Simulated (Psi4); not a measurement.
# PBE0/cc-pVDZ run of C2H5FSi (SMILES F/C=C/[SiH3])

What is the vertical ionisation energy of C2H5FSi at PBE0/cc-pVDZ? 

The calculation is run with Psi4 1.11.

1 further run of the same task is left out (set aside as unsound or not needed).

## 1. The molecule

C2H5FSi has 9 atoms, charge 0, and is taken as a singlet. SMILES: `F/C=C/[SiH3]`. Geometry: relaxed at PBE0-D4/def2-TZVP.

Bond lengths: F1–C2 1.336 Å, C2–C3 1.322 Å, C3–Si4 1.852 Å, C2–H5 1.086 Å, C3–H6 1.087 Å, Si4–H7 1.487 Å, Si4–H8 1.487 Å, Si4–H9 1.487 Å. Some angles: F1–C2–C3 122.8°, C2–C3–Si4 121.1°, F1–C2–H5 111.4°, C3–C2–H5 125.9°, C2–C3–H6 117.6°, Si4–C3–H6 121.3°, C3–Si4–H7 110.8°, C3–Si4–H8 110.8°, C3–Si4–H9 108.6°, H7–Si4–H8 107.9°.

## 2. The energy at PBE0/cc-pVDZ

Contents of calc.inp:

```
memory 1600 mb

molecule m {
  0 1
  F
  C 1 R2
  C 2 R3 1 A3
  Si 3 R4 2 A4 1 D4
  H 2 R5 3 A5 4 D5
  H 3 R6 2 A6 5 D6
  H 4 R7 3 A7 6 D7
  H 4 R8 7 A8 3 D8
  H 4 R9 7 A9 8 D9

  R2 = 1.33558
  R3 = 1.321887
  A3 = 122.76966
  R4 = 1.851822
  A4 = 121.08732
  D4 = -179.99553
  R5 = 1.085721
  A5 = 125.87484
  D5 = 0.00928
  R6 = 1.08715
  A6 = 117.58484
  D6 = -179.99853
  R7 = 1.486681
  A7 = 110.82332
  D7 = -59.90171
  R8 = 1.486785
  A8 = 107.92382
  D8 = -121.51117
  R9 = 1.486711
  A9 = 109.33696
  D9 = -118.83256
  units angstrom
  symmetry c1
}

set {
  basis                cc-pVDZ
  reference            rks
  puream               true
  e_convergence        1e-09
  d_convergence        1e-08
  scf_type             pk
  dft_radial_points    99
  dft_spherical_points 590
}

result, w = energy('pbe0', return_wfn=True)
oeprop(w, 'LOWDIN_CHARGES', 'MAYER_INDICES', 'DIPOLE', title='PBE0')
```

Started as:

```console
$ psi4 -i calc.inp -o calc.out -n 1
```

calc.out:

```text
Psi4 1.11 release

   => Loading Basis Set <=

    Name: CC-PVDZ
    Role: ORBITAL
    Keyword: BASIS

         ---------------------------------------------------------
                                   SCF
                              RKS Reference
                        1 Threads,   1525 MiB Core
         ---------------------------------------------------------

  ==> Geometry <==

    Molecular point group: c1
    Full point group: C1

    Geometry (in Angstrom), charge = 0, multiplicity = 1:

       Center              X                  Y                   Z               Mass
    ------------   -----------------  -----------------  -----------------  -----------------
         F            0.000048693090     0.619656861584    -2.189286750020    18.998403162730
         C            0.000048693090     0.619656861584    -0.853706750020    12.000000000000
         C            0.000048693090    -0.491856234758    -0.138218191461    12.000000000000
         SI          -0.000075030167    -0.437490163401     1.712805588683    27.976926534650
         H            0.000122549129     1.630831088271    -0.458337596355     1.007825032230
         H           -0.000007477225    -1.436700912260    -0.675957584422     1.007825032230
         H           -1.202392311253    -1.118404604521     2.261448528341     1.007825032230
         H            1.202029722549    -1.118924263953     2.261550854111     1.007825032230
         H            0.000252863319     0.985010807028     2.145009798679     1.007825032230

  Running in c1 symmetry.

  Rotational constants: A =      1.12169  B =      0.07770  C =      0.07454 [cm^-1]
  Rotational constants: A =  33627.50982  B =   2329.50371  C =   2234.71376 [MHz]
  Nuclear repulsion =  148.950236211460322

  Charge       = 0
  Multiplicity = 1
  Electrons    = 40
  Nalpha       = 20
  Nbeta        = 20

  ==> Algorithm <==

  SCF Algorithm Type is PK.
  DIIS enabled.
  MOM disabled.
  Fractional occupation disabled.
  Guess Type is SAD.
  Energy threshold   = 1.00e-09
  Density threshold  = 1.00e-08
  Integral threshold = 1.00e-12

  ==> Primary Basis <==

  Basis Set: CC-PVDZ
    Blend: CC-PVDZ
    Number of shells: 41
    Number of basis functions: 85
    Number of Cartesian functions: 89
    Spherical Harmonics?: true
    Max angular momentum: 2

  ==> DFT Potential <==

   => LibXC <=

    Version 7.1.2

   => Composite Functional: PBE0 <=

    PBE0 Hyb-GGA Exchange-Correlation Functional

    Deriv               =              1
    GGA                 =           TRUE
    Meta                =          FALSE

    Exchange Hybrid     =           TRUE
    MP2 Hybrid          =          FALSE

   => Exchange Functionals <=

    0.7500   Perdew, Burke & Ernzerhof

   => Exact (HF) Exchange <=

    0.2500               HF

   => Correlation Functionals <=

    1.0000   Perdew, Burke & Ernzerhof

   => LibXC Density Thresholds  <==

    XC_HYB_GGA_XC_PBEH:  1.00E-15

   => Molecular Quadrature <=

    Radial Scheme          =       TREUTLER
    Pruning Scheme         =           NONE
    Nuclear Scheme         =       TREUTLER

    Blocking Scheme        =         OCTREE
    BS radius alpha        =              1
    Pruning alpha          =              1
    Radial Points          =             99
    Spherical Points       =            590
    Total Points           =         499026
    Total Blocks           =           3577
    Max Points             =            256
    Max Functions          =             85
    Weights Tolerance      =       1.00E-15

  ==> Integral Setup <==

  Using in-core PK algorithm.
   Calculation information:
      Number of atoms:                   9
      Number of AO shells:              41
      Number of primitives:            141
      Number of atomic orbitals:        89
      Number of basis functions:        85

      Integral cutoff                 1.00e-12
      Number of threads:                 1

  Performing in-core PK
  Using 13362680 doubles for integral storage.
  We computed 348302 shell quartets total.
  Whereas there are 371091 unique shell quartets.

  ==> DiskJK: Disk-Based J/K Matrices <==

    J tasked:                  Yes
    K tasked:                  Yes
    wK tasked:                  No
    Memory [MiB]:              398
    Schwarz Cutoff:          1E-12

  Cached 50.0% of DFT collocation blocks in 0.518 [GiB].

  Minimum eigenvalue in the overlap matrix is 2.8058068028E-03.
  Reciprocal condition number of the overlap matrix is 5.8973012290E-04.
    Using symmetric orthogonalization.

  ==> Pre-Iterations <==

  SCF Guess: Superposition of Atomic Densities via on-the-fly atomic UHF (no occupation information).

   -------------------------
    Irrep   Nso     Nmo
   -------------------------
     A         85      85
   -------------------------
    Total      85      85
   -------------------------

  ==> Iterations <==

                        Total Energy        Delta E     RMS |[F,P]|

   @RKS iter SAD:  -467.70999482666707   -4.67710e+02   0.00000e+00
   @RKS iter   1:  -468.02883962189151   -3.18845e-01   6.64079e-03 DIIS/ADIIS
   @RKS iter   2:  -467.93879343802047    9.00462e-02   7.79749e-03 DIIS/ADIIS
   @RKS iter   3:  -468.19707127104539   -2.58278e-01   1.66991e-03 DIIS/ADIIS
   @RKS iter   4:  -468.20623705386328   -9.16578e-03   4.22013e-04 DIIS/ADIIS
   @RKS iter   5:  -468.20684569240291   -6.08639e-04   6.53966e-05 DIIS
   @RKS iter   6:  -468.20686551927867   -1.98269e-05   2.00122e-05 DIIS
   @RKS iter   7:  -468.20686689846269   -1.37918e-06   7.03156e-06 DIIS
   @RKS iter   8:  -468.20686702299940   -1.24537e-07   1.58422e-06 DIIS
   @RKS iter   9:  -468.20686703227915   -9.27974e-09   2.52605e-07 DIIS
   @RKS iter  10:  -468.20686703254000   -2.60854e-10   4.65369e-08 DIIS
   @RKS iter  11:  -468.20686703254978   -9.77707e-12   6.49073e-09 DIIS
  Energy and wave function converged.

  ==> Post-Iterations <==

   Electrons on quadrature grid:
      Ntotal   =   39.9999994372 ; deviation = -5.628e-07

    Orbital Energies [Eh]
    ---------------------

    Doubly Occupied:

       1A    -66.265109     2A    -24.798722     3A    -10.328371
       4A    -10.233761     5A     -5.337574     6A     -3.671392
       7A     -3.671008     8A     -3.670869     9A     -1.266142
      10A     -0.803453    11A     -0.634719    12A     -0.567928
      13A     -0.536947    14A     -0.483609    15A     -0.482628
      16A     -0.390246    17A     -0.365958    18A     -0.363163
      19A     -0.356874    20A     -0.282308

    Virtual:

      21A     -0.000439    22A      0.047090    23A      0.060666
      24A      0.083812    25A      0.096536    26A      0.098078
      27A      0.130344    28A      0.186372    29A      0.271247
      30A      0.280310    31A      0.320102    32A      0.352363
      33A      0.364737    34A      0.380509    35A      0.417614
      36A      0.438696    37A      0.457697    38A      0.483438
      39A      0.527942    40A      0.556881    41A      0.560338
      42A      0.598499    43A      0.659187    44A      0.676210
      45A      0.737228    46A      0.839096    47A      0.853822
      48A      0.881754    49A      0.890905    50A      0.927587
      51A      0.996213    52A      1.031298    53A      1.082019
      54A      1.201515    55A      1.209801    56A      1.240490
      57A      1.329797    58A      1.346434    59A      1.385144
      60A      1.437654    61A      1.453580    62A      1.526627
      63A      1.543638    64A      1.584823    65A      1.620023
      66A      1.645672    67A      1.667790    68A      1.698855
      69A      1.849290    70A      1.853877    71A      1.889328
      72A      1.924289    73A      1.982207    74A      2.014577
      75A      2.037689    76A      2.129157    77A      2.188364
      78A      2.357509    79A      2.573095    80A      2.742129
      81A      3.583602    82A      3.604579    83A      3.779754
      84A      3.965676    85A      4.138681

    Final Occupation by Irrep:
              A
    DOCC [    20 ]
    NA   [    20 ]
    NB   [    20 ]

  @RKS Final Energy:  -468.20686703254978

   => Energetics <=

    Nuclear Repulsion Energy =            148.9502362114603216
    One-Electron Energy =                -941.7332120922717422
    Two-Electron Energy =                 357.7127711951945912
    DFT Exchange-Correlation Energy =     -33.1366623469330150
    Empirical Dispersion Energy =           0.0000000000000000
    VV10 Nonlocal Energy =                  0.0000000000000000
    Total Energy =                       -468.2068670325497806

Computation Completed

Properties will be evaluated at   0.000000,   0.000000,   0.000000 [a0]

Properties computed using the SCF density matrix

 Multipole Moments:

 ------------------------------------------------------------------------------------
     Multipole            Electronic (a.u.)      Nuclear  (a.u.)        Total (a.u.)
 ------------------------------------------------------------------------------------

 L = 1.  Multiply by 2.5417464519 to convert [e a0] to [Debye]
 Dipole X            :         -0.0000604           -0.0000426           -0.0001030
 Dipole Y            :          1.6622713           -1.5861126            0.0761586
 Dipole Z            :         -7.0904187            7.2903023            0.1998837
 Magnitude           :                                                    0.2139010

 ------------------------------------------------------------------------------------

	total time  =         24 seconds =       0.40 minutes

Properties will be evaluated at   0.000000,   0.000000,   0.000000 [a0]

Properties computed using the PBE0 density matrix

 Multipole Moments:

 ------------------------------------------------------------------------------------
     Multipole            Electronic (a.u.)      Nuclear  (a.u.)        Total (a.u.)
 ------------------------------------------------------------------------------------

 L = 1.  Multiply by 2.5417464519 to convert [e a0] to [Debye]
 Dipole X            :         -0.0000604           -0.0000426           -0.0001030
 Dipole Y            :          1.6622713           -1.5861126            0.0761586
 Dipole Z            :         -7.0904187            7.2903023            0.1998837
 Magnitude           :                                                    0.2139010

 ------------------------------------------------------------------------------------
  Lowdin Charges: (a.u.)
   Center  Symbol    Alpha    Beta     Spin     Total
       1     F     4.47572  4.47572  0.00000  0.04856
       2     C     3.01218  3.01218  0.00000 -0.02436
       3     C     3.10071  3.10071  0.00000 -0.20143
       4    SI     6.84884  6.84884  0.00000  0.30231
       5     H     0.48821  0.48821  0.00000  0.02358
       6     H     0.47975  0.47975  0.00000  0.04050
       7     H     0.53148  0.53148  0.00000 -0.06297
       8     H     0.53148  0.53148  0.00000 -0.06297
       9     H     0.53161  0.53161  0.00000 -0.06322

  Total alpha = 20.00000, Total beta = 20.00000, Total charge = -0.00000

  Mayer Bond Indices:

  Irrep: 1 Size: 9 x 9

                 1                   2                   3                   4                   5

    1     0.00000000000000     1.12608328395889     0.05128212861361     0.02418036390328     0.00784692461477
    2     1.12608328395889     0.00000000000000     1.88170354645441     0.05692961779807     0.96511280147646
    3     0.05128212861361     1.88170354645441     0.00000000000000     1.03057477987161    -0.01528237332376
    4     0.02418036390328     0.05692961779807     1.03057477987161     0.00000000000000    -0.00058891248486
    5     0.00784692461477     0.96511280147646    -0.01528237332376    -0.00058891248486     0.00000000000000
    6     0.01040792087238     0.03049810041460     0.91876958556805     0.00137705852015     0.02026879904087
    7     0.00274751361673     0.01328132446083    -0.00040843570500     0.94535484182055     0.00016229957169
    8     0.00274747994559     0.01328037739326    -0.00040654484062     0.94536493739303     0.00016219128538
    9     0.00002648571908    -0.00052456664733     0.00506037641821     0.95329263212417     0.00476961574941

                 6                   7                   8                   9

    1     0.01040792087238     0.00274751361673     0.00274747994559     0.00002648571908
    2     0.03049810041460     0.01328132446083     0.01328037739326    -0.00052456664733
    3     0.91876958556805    -0.00040843570500    -0.00040654484062     0.00506037641821
    4     0.00137705852015     0.94535484182055     0.94536493739303     0.95329263212417
    5     0.02026879904087     0.00016229957169     0.00016219128538     0.00476961574941
    6     0.00000000000000    -0.00003973670592    -0.00003989300252     0.00675025214433
    7    -0.00003973670592     0.00000000000000     0.00264580139964     0.00259085745694
    8    -0.00003989300252     0.00264580139964     0.00000000000000     0.00258974141923
    9     0.00675025214433     0.00259085745694     0.00258974141923     0.00000000000000

  Atomic Valences:

 #  #
 Irrep: 1
      1:    1.225322101244327
      2:    4.086364485309174
      3:    3.871293063056517
      4:    3.956485318946009
      5:    0.982451345929967
      6:    0.987992086851945
      7:    0.966334465915460
      8:    0.966344090992991
      9:    0.974555394384043

    Psi4 run time: 0:00:24.22
```

Run time: 26 s. Hardware: 1 thread of Intel Xeon Platinum 8559C (Emerald Rapids), shared host; peak memory 0.97 GiB.

(Continued in part 2 of 2.)
